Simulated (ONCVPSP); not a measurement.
# An ONCV potential for iron, from input to tests

Aim: build the potential from the settings below, then test how well it stands in for the atom: other configurations, scattering, ghost states and the plane-wave cutoff that it needs.

Program: ONCVPSP 4.0.1.1 (patched build). Reference atom: PBE, scalar-relativistic, spherical and spin-unpolarised. All values are calculated.

## (1) Starting point

The settings as typed:

* element: iron (Fe, Z = 26)
* type: optimised norm-conserving Vanderbilt (ONCV)
* frozen core: [Ne]
* valence charge: 16
* reference configuration: 3s2 3p6 3d7 4s1
* partial waves: 3s+4s: rc 1.50 bohr, ncon 4, nbas 7, qcut 7.2 1/bohr, 2 projectors; 3p: rc 1.10 bohr, ncon 3, nbas 8, qcut 10.8 1/bohr, 2 projectors, debl 0.5 Ha; 3d: rc 1.00 bohr, ncon 3, nbas 8, qcut 13.3 1/bohr, local
* local potential: the d channel
* core correction: Teter function fitted to the true core (icmod 2), fcfact 0.25

The outer shells as boxes (Hund's rule for the drawing; the calculation is spin-unpolarised):

```
[Ne] core
3s [↑↓]
3p [↑↓][↑↓][↑↓]
3d [↑↓][↑↓][↑ ][↑ ][↑ ]
4s [↑ ]
```

The nodes and maxima of the atom's own shells, from an earlier all-electron run, set the scale for the radii.

All-electron outer shells of the reference configuration (PBE, scalar-relativistic, ld1.x):

| shell | level (eV) | outermost node (bohr) | outermost maximum (bohr) |
| --- | --- | --- | --- |
| 2p | -693.47 | – | 0.18 |
| 3s | -89.48 | 0.33 | 0.70 |
| 3p | -55.64 | 0.30 | 0.72 |
| 4s | -4.25 | 1.01 | 2.53 |
| 3d | -3.81 | – | 0.73 |
| 4p | -0.87 | 1.12 | 3.78 |

## (2) The generation run

Contents of Fe.dat:

```
# ATOM AND REFERENCE CONFIGURATION
# atsym  z   nc   nv     iexc    psfile
  Fe 26.00    3    4        4      upf
#
#   n    l    f
    1    0    2.00
    2    0    2.00
    2    1    6.00
    3    0    2.00
    3    1    6.00
    3    2    7.00
    4    0    1.00
#
# PSEUDOPOTENTIAL AND OPTIMIZATION
# lmax
    2
#
#   l,   rc,      ep,       ncon, nbas, qcut
    0    1.50    0.00    4    7    7.20
    1    1.10    0.00    3    8   10.80
    2    1.00    0.00    3    8   13.30
#
# LOCAL POTENTIAL
# lloc, lpopt,  rc(5),   dvloc0
    2    5    1.00    0.00
#
# VANDERBILT-KLEINMAN-BYLANDER PROJECTORs
# l, nproj, debl
    0    2    3.20
    1    2    0.50
    2    0    3.80
#
# MODEL CORE CHARGE
# icmod, fcfact, rcfact
    2    0.25    1.00
#
# LOG DERIVATIVE ANALYSIS
# epsh1, epsh2, depsh
   -5.00    5.00    0.04
#
# OUTPUT GRID
# rlmax, drl
    6.00    0.01
#
# TEST CONFIGURATIONS
# ncnf
    4
# nvcnf
#   n    l    f
    4
    3    0    2.00
    3    1    6.00
    3    2    6.00
    4    0    2.00
#
    4
    3    0    2.00
    3    1    6.00
    3    2    6.00
    4    0    1.00
#
    4
    3    0    2.00
    3    1    6.00
    3    2    6.00
    4    0    0.00
#
    4
    3    0    2.00
    3    1    6.00
    3    2    7.00
    4    0    0.00
#
```

On the command line:

```console
$ oncvpsp.x < Fe.dat > Fe.out
```

Output in Fe.out (without the consistency checks and plot data):

```text
ONCVPSP  (Optimized Norm-Conservinng Vanderbilt PSeudopotential)
scalar-relativistic version 4.0.1.1, modified

#   n    l    f        energy (Ha)
    1    0    2.00    -2.5704207E+02
    2    0    2.00    -2.9939192E+01
    2    1    6.00    -2.5484568E+01
    3    0    2.00    -3.2883528E+00
    3    1    6.00    -2.0449096E+00
    3    2    7.00    -1.4018353E-01
    4    0    1.00    -1.5638013E-01

Reference configufation results
  iterations    37
  all-electron total energy (Ha)   -1.27247886D+03

Begin loop to  construct optimized pseudo wave functions
and semi-local pseudopoentials for all angular momenta

Calculating optimized projector #   1

 for l=   0

    Fraction of norm inside rc  0.971307
    Optimizing pswf for qcut=   7.19 a_B^-1,  ecut=  25.86 Ha
    Residual kinetic energy error=  9.11D-06 Ha

    Energy error per electron        Cutoff
         Ha          eV             Ha
         0.01000     0.27211        9.23
         0.00100     0.02721       11.85
         0.00010     0.00272       19.02
         0.00001     0.00027       26.27

Calculating optimized projector #   2

 for l=   0

    Fraction of norm inside rc  0.049370
    Optimizing pswf for qcut=   7.19 a_B^-1,  ecut=  25.86 Ha
    Residual kinetic energy error=  2.02D-05 Ha

    Energy error per electron        Cutoff
         Ha          eV             Ha
         0.01000     0.27211        6.45
         0.00100     0.02721        9.52
         0.00010     0.00272       20.99
         0.00001     0.00027       35.79

WARNING wellstate: negative energy specified for n= 4 l=  1
WARNING scattering state with energy  0.25000000
WARNING will be used for the first projector

   Wellstate for l =  1  n =  4
     eigenvalue =   0.2500
     asymptotic potential =   0.7500
     half-point radius =  3.6226

Calculating optimized projector #   1

 for l=   1

    Fraction of norm inside rc  0.782364
    Optimizing pswf for qcut=  10.80 a_B^-1,  ecut=  58.32 Ha
    Residual kinetic energy error=  3.16D-07 Ha

    Energy error per electron        Cutoff
         Ha          eV             Ha
         0.01000     0.27211       26.14
         0.00100     0.02721       33.58
         0.00010     0.00272       40.03
         0.00001     0.00027       45.24

Calculating optimized projector #   2

 for l=   1

    Fraction of norm inside rc  0.044222
    Optimizing pswf for qcut=  10.80 a_B^-1,  ecut=  58.32 Ha
    Residual kinetic energy error=  1.65D-07 Ha

    Energy error per electron        Cutoff
         Ha          eV             Ha
         0.01000     0.27211       19.44
         0.00100     0.02721       27.56
         0.00010     0.00272       34.52
         0.00001     0.00027       40.63

Calculating optimized projector #   1

 for l=   2

    Fraction of norm inside rc  0.471146
    Optimizing pswf for qcut=  13.30 a_B^-1,  ecut=  88.48 Ha
    Residual kinetic energy error=  3.85D-05 Ha

    Energy error per electron        Cutoff
         Ha          eV             Ha
         0.01000     0.27211       61.05
         0.00100     0.02721       73.27
         0.00010     0.00272       83.32
         0.00001     0.00027      309.38

Construct Vanderbilt / Kleinmman-Bylander projectors

B matrix Hermiticity error, ll=   0
   1   2    2.5959E-04

  Orthonormal projector coefficients  1.9419E+01  3.5118E+00

B matrix Hermiticity error, ll=   1
   1   2    2.3693E-04

  Orthonormal projector coefficients  1.0321E+01 -6.5717E+00

Model core correction analysis
  based on d2Exc/dn_idn_j

d2excae - all-electron derivatives

   -4.245077D-02   -3.907776D-02   -2.565160D-02   -1.686002D-03
   -3.907802D-02   -3.720505D-02   -2.540740D-02   -2.058244D-03
   -2.565206D-02   -2.540767D-02   -2.281331D-02   -8.555854D-03
   -1.685774D-03   -2.057717D-03   -8.552872D-03   -3.377891D-02

d2excps - pseudofunction derivatives with no core correction

   -5.280724D-02   -3.972984D-02   -2.746435D-02   -2.407227D-03
   -3.973144D-02   -3.829894D-02   -2.800316D-02   -2.073091D-03
   -2.746511D-02   -2.800341D-02   -2.431911D-02   -8.594478D-03
   -2.407537D-03   -2.072560D-03   -8.591499D-03   -3.382031D-02

rms 2nd derivative error    2.879539E-03

amplitude prefactor, scale prefactor
    7.3687    1.2518

d2excps - pseudofunction derivatives with core correction

   -3.863207D-02   -3.656205D-02   -2.624226D-02   -1.590812D-03
   -3.656197D-02   -3.715845D-02   -2.745468D-02   -1.885504D-03
   -2.624246D-02   -2.745493D-02   -2.401244D-02   -8.520331D-03
   -1.590565D-03   -1.884968D-03   -8.517350D-03   -3.377368D-02

rms 2nd derivative error    1.537902E-03

Pseudoatom total energy -124.128876

Diagnostic tests using Vanderbilt-Kleinman-Bylander pseudopotentials
  1 or more projectors used as specified by nproj input data

   l    rcore       rmatch      e in        delta e   norm test  slope test

   0   1.5086633   1.5544696  -3.2883528   0.0000038   1.0001710   1.0001506
   0   1.5086633   1.5544696  -0.1563801   0.0000023   1.0000271   1.0000215

   1   1.1053437   1.1389043  -2.0449096  -0.0000223   1.0002080   1.0002343
   1   1.1053437   1.1389043   0.2500000  -0.0000221   1.0002527   1.0002527

   2   1.0044531   1.0349504  -0.1401835  -0.0000273   0.9999798   0.9998579

 Testing for bound ghosts
   n   l    E NL Schr. Eq   E Basis Diag.   E Cutoff

   1   0       -3.288349       -3.288242     83.74
   2   0       -0.156378       -0.063752     83.74

   2   1       -2.044932       -2.044502    247.89

 Testing for highly-localized positive-energy ghosts
       l    <radius>/rc     E Basis Diag.   E Cutoff

Test configuration 0

   n   l     f        eae           eps        diff
   1   0  2.0000 -257.04207203
   2   0  2.0000  -29.93919209
   2   1  6.0000  -25.48456793
   3   0  2.0000   -3.28835283   -3.28834905    3.78D-06
   3   1  6.0000   -2.04490964   -2.04493192   -2.23D-05
   3   2  7.0000   -0.14018353   -0.14021086   -2.73D-05
   4   0  1.0000   -0.15638013   -0.15637781    2.32D-06

    Total energies and differences
      AE_ref= -1.27247886D+03  AE_tst= -1.27247886D+03  dif=  0.00D+00
      PS_ref= -1.24128876D+02  PS_tst= -1.24128876D+02  dif= -2.98D-13
      PSP excitation error=  2.98D-13

Test configuration 1

   n   l     f        eae           eps        diff
   1   0  2.0000 -257.20572988
   2   0  2.0000  -30.12438750
   2   1  6.0000  -25.66770032
   3   0  2.0000   -3.45509099   -3.45648274   -1.39D-03
   3   1  6.0000   -2.20653441   -2.20743905   -9.05D-04
   3   2  6.0000   -0.27580115   -0.27595437   -1.53D-04
   4   0  2.0000   -0.19448241   -0.19452986   -4.74D-05

    Total energies and differences
      AE_ref= -1.27247886D+03  AE_tst= -1.27244976D+03  dif=  2.91D-02
      PS_ref= -1.24128876D+02  PS_tst= -1.24099745D+02  dif=  2.91D-02
      PSP excitation error= -3.17D-05

Test configuration 2

   n   l     f        eae           eps        diff
   1   0  2.0000 -257.52143923
   2   0  2.0000  -30.43309633
   2   1  6.0000  -25.97699549
   3   0  2.0000   -3.76841372   -3.76983394   -1.42D-03
   3   1  6.0000   -2.52035344   -2.52124046   -8.87D-04
   3   2  6.0000   -0.58637748   -0.58665981   -2.82D-04
   4   0  1.0000   -0.45307640   -0.45314097   -6.46D-05

    Total energies and differences
      AE_ref= -1.27247886D+03  AE_tst= -1.27212896D+03  dif=  3.50D-01
      PS_ref= -1.24128876D+02  PS_tst= -1.23778859D+02  dif=  3.50D-01
      PSP excitation error= -1.20D-04

Test configuration 3

   n   l     f        eae           eps        diff
   1   0  2.0000 -257.89188151
   2   0  2.0000  -30.79313517
   2   1  6.0000  -26.33789794
   3   0  2.0000   -4.13325749   -4.13504233   -1.78D-03
   3   1  6.0000   -2.88533696   -2.88632387   -9.87D-04
   3   2  6.0000   -0.94508788   -0.94562655   -5.39D-04

    Total energies and differences
      AE_ref= -1.27247886D+03  AE_tst= -1.27153351D+03  dif=  9.45D-01
      PS_ref= -1.24128876D+02  PS_tst= -1.23183277D+02  dif=  9.46D-01
      PSP excitation error= -2.52D-04

Test configuration 4

   n   l     f        eae           eps        diff
   1   0  2.0000 -257.32587166
   2   0  2.0000  -30.21323808
   2   1  6.0000  -25.75945133
   3   0  2.0000   -3.57090967   -3.57047521    4.34D-04
   3   1  6.0000   -2.32878333   -2.32853107    2.52D-04
   3   2  7.0000   -0.42230490   -0.42231961   -1.47D-05

    Total energies and differences
      AE_ref= -1.27247886D+03  AE_tst= -1.27220587D+03  dif=  2.73D-01
      PS_ref= -1.24128876D+02  PS_tst= -1.23855916D+02  dif=  2.73D-01
      PSP excitation error=  2.22D-05
```

Run time: 4.7 s. Hardware: 1 thread of Neoverse-N1, shared host.

The projector energies used in the p channel were -2.045, 0.250 Ha; the program set a typed value aside.

Partial waves on a coarse radial grid (AE all-electron, PS pseudo):

| r (bohr) | 3p AE | 3p PS | 3s AE | 3s PS |
| --- | --- | --- | --- | --- |
| 0.075 | -0.4178 | 0.0358 | 0.0132 | 0.2004 |
| 0.150 | -0.5993 | 0.1376 | -0.5956 | 0.3936 |
| 0.225 | -0.3794 | 0.2910 | -0.5734 | 0.5728 |
| 0.300 | 0.0131 | 0.4750 | -0.1769 | 0.7319 |
| 0.375 | 0.4097 | 0.6656 | 0.3026 | 0.8660 |
| 0.450 | 0.7322 | 0.8406 | 0.7126 | 0.9716 |
| 0.525 | 0.9580 | 0.9821 | 1.0007 | 1.0463 |
| 0.600 | 1.0925 | 1.0800 | 1.1675 | 1.0900 |
| 0.675 | 1.1511 | 1.1304 | 1.2330 | 1.1034 |
| 0.750 | 1.1534 | 1.1369 | 1.2251 | 1.0893 |
| 0.825 | 1.1167 | 1.1071 | 1.1682 | 1.0512 |
| 0.900 | 1.0549 | 1.0507 | 1.0820 | 0.9936 |
| 0.975 | 0.9787 | 0.9775 | 0.9810 | 0.9213 |
| 1.050 | 0.8958 | 0.8955 | 0.8753 | 0.8392 |
| 1.125 | 0.8113 | 0.8111 | 0.7713 | 0.7523 |
| 1.200 | 0.7289 | 0.7287 | 0.6731 | 0.6647 |
| 1.275 | 0.6506 | 0.6504 | 0.5829 | 0.5800 |
| 1.350 | 0.5776 | 0.5775 | 0.5016 | 0.5009 |
| 1.425 | 0.5107 | 0.5106 | 0.4295 | 0.4293 |
| 1.500 | 0.4500 | 0.4499 | 0.3661 | 0.3660 |
| 1.575 | 0.3954 | 0.3953 | 0.3110 | 0.3109 |
| 1.650 | 0.3465 | 0.3464 | 0.2634 | 0.2633 |
| 1.725 | 0.3031 | 0.3030 | 0.2225 | 0.2225 |
| 1.800 | 0.2647 | 0.2646 | 0.1876 | 0.1875 |
| 1.875 | 0.2308 | 0.2307 | 0.1578 | 0.1578 |
| 1.950 | 0.2010 | 0.2009 | 0.1326 | 0.1326 |

Densities times 4π (e/bohr³); a dash where the program caps the true core:

| r (bohr) | pseudo valence | true core | model core |
| --- | --- | --- | --- |
| 0.075 | 16.14 | – | 324.6 |
| 0.225 | 27.34 | – | 185.5 |
| 0.375 | 43.96 | 76.6 | 56.48 |
| 0.525 | 47.11 | 7.65 | 7.479 |
| 0.675 | 35.56 | 0.7109 | 0.1967 |
| 0.825 | 22.1 | 0.06485 | 0.006504 |
| 0.975 | 12.76 | 0.005887 | 0.0004874 |
| 1.125 | 7.198 | 0.0005443 | 0.0003274 |
| 1.275 | 4.07 | 5.14e-05 | 7.467e-07 |
| 1.425 | 2.366 | 4.878e-06 | 2.409e-05 |
| 1.575 | 1.437 | 4.904e-07 | 0 |
| 1.725 | 0.9179 | 0 | 0 |
| 1.875 | 0.6161 | 0 | 0 |

## (3) Transferability, from the output's test configurations

Excitation and ionisation energies from 3s2 3p6 3d7 4s1, with the error of the potential.

| valence configuration | charge | ΔE all-electron (eV) | error AE − PS (meV) |
| --- | --- | --- | --- |
| 3s2 3p6 3d6 4s2 | 0 | 0.792 | -0.9 |
| 3s2 3p6 3d6 4s1 | +1 | 9.521 | -3.3 |
| 3s2 3p6 3d6 4s0 | +2 | 25.724 | -6.9 |
| 3s2 3p6 3d7 4s0 | +1 | 7.428 | +0.6 |

## (4) Scattering by logarithmic derivatives

Taken from the files of the generation run. The phase is arctan(r·R′/R) of the radial function R, unwrapped, with energies in Ha. A pole is an energy at which the radial function vanishes at the test radius. The pseudo phase is shifted by a multiple of π to meet the all-electron one at the reference energy. Levels narrower than the energy grid can be missing from the poles. The last column is the largest difference on the grid between −0.5 and +0.5 Ha.

| channel | radius (bohr) | reference (Ha) | poles AE | poles PS | window around the reference with phases within 0.05 rad (Ha) | largest difference near zero (rad) |
| --- | --- | --- | --- | --- | --- | --- |
| s | 1.53 | -0.16 | -3.00 | -3.00 | the whole range | 0.000 |
| p | 1.12 | -2.04 | -0.02 | -0.02 | the whole range | 0.000 |
| d | 1.02 | -0.14 | 2.61 | 2.89 | below 4.0 | 0.002 |

Phases (rad) along the scan:

| E (Ha) | d AE | d PS | p AE | p PS |
| --- | --- | --- | --- | --- |
| -4.96 | 1.072 | 1.088 | 0.827 | 0.826 |
| -4.48 | 1.024 | 1.043 | 0.644 | 0.643 |
| -4.00 | 0.964 | 0.985 | 0.346 | 0.345 |
| -3.52 | 0.883 | 0.907 | -0.103 | -0.104 |
| -3.04 | 0.773 | 0.800 | -0.595 | -0.595 |
| -2.56 | 0.615 | 0.646 | -0.956 | -0.956 |
| -2.08 | 0.384 | 0.415 | -1.182 | -1.182 |
| -1.60 | 0.056 | 0.083 | -1.326 | -1.326 |
| -1.12 | -0.339 | -0.325 | -1.425 | -1.425 |
| -0.64 | -0.704 | -0.701 | -1.498 | -1.498 |
| -0.16 | -0.976 | -0.976 | -1.556 | -1.556 |
| 0.32 | -1.163 | -1.162 | -1.604 | -1.604 |
| 0.80 | -1.295 | -1.290 | -1.647 | -1.647 |
| 1.28 | -1.392 | -1.383 | -1.688 | -1.688 |
| 1.76 | -1.468 | -1.453 | -1.728 | -1.728 |
| 2.24 | -1.529 | -1.509 | -1.769 | -1.769 |
| 2.72 | -1.583 | -1.556 | -1.813 | -1.814 |
| 3.20 | -1.631 | -1.596 | -1.864 | -1.866 |
| 3.68 | -1.676 | -1.633 | -1.923 | -1.928 |
| 4.16 | -1.722 | -1.667 | -1.998 | -2.007 |
| 4.64 | -1.769 | -1.700 | -2.095 | -2.114 |

## (5) Convergence and ghost test

From the same output: the cutoffs (Ha) at which the residual kinetic energy of the hardest occupied pseudo-wave falls to 1 and 0.1 mHa per electron are 73 Ha and 83 Ha.

The program's own ghost test: no bound ghost flagged; no localised positive-energy state flagged.

Cutoff (Ha) at which the first wave of each channel reaches a given error (Ha per electron):

| error | s | p | d |
| --- | --- | --- | --- |
| 1.0e-02 | 9.2 | 26.1 | 61.0 |
| 3.2e-03 | 10.6 | 30.0 | 67.6 |
| 1.0e-03 | 11.9 | 33.6 | 73.3 |
| 3.2e-04 | 13.6 | 36.9 | 78.4 |
| 1.0e-04 | 19.0 | 40.0 | 83.3 |
| 3.2e-05 | 22.5 | 42.8 | 98.3 |
| 1.0e-05 | 26.3 | 45.2 | 309.4 |

## (6) Results

```
                                                quantity                          value
  cutoffs for 1 and 0.1 mHa per electron, occupied waves                73 Ha and 83 Ha
                                            bound ghosts                     none found
                                          GHOST(+) flags             none at low energy
                            largest test error (AE − PS)  -6.9 meV, for 3s2 3p6 3d6 4s0
largest phase difference near zero energy, channels read                      0.002 rad
 rms error of d²Exc/dn², without and with the model core              2.88 and 1.54 mHa
                 projector energies reset by the program            p: -2.045, 0.250 Ha
```

The worst unpolarised test, 3s2 3p6 3d6 4s0, is off by 6.9 meV on 25.7 eV; by total energies transferability rates as good. By its cutoff, 73 Ha for the looser tolerance, it is very hard. At the looser tolerance the 3d wave is the slowest; 3p needs 34 Ha. It is free of bound ghosts as far as tested. Near zero energy the phases of the channels with partial waves agree within 0.002 rad. These are tests on the free atom; a crystal test is still owed.
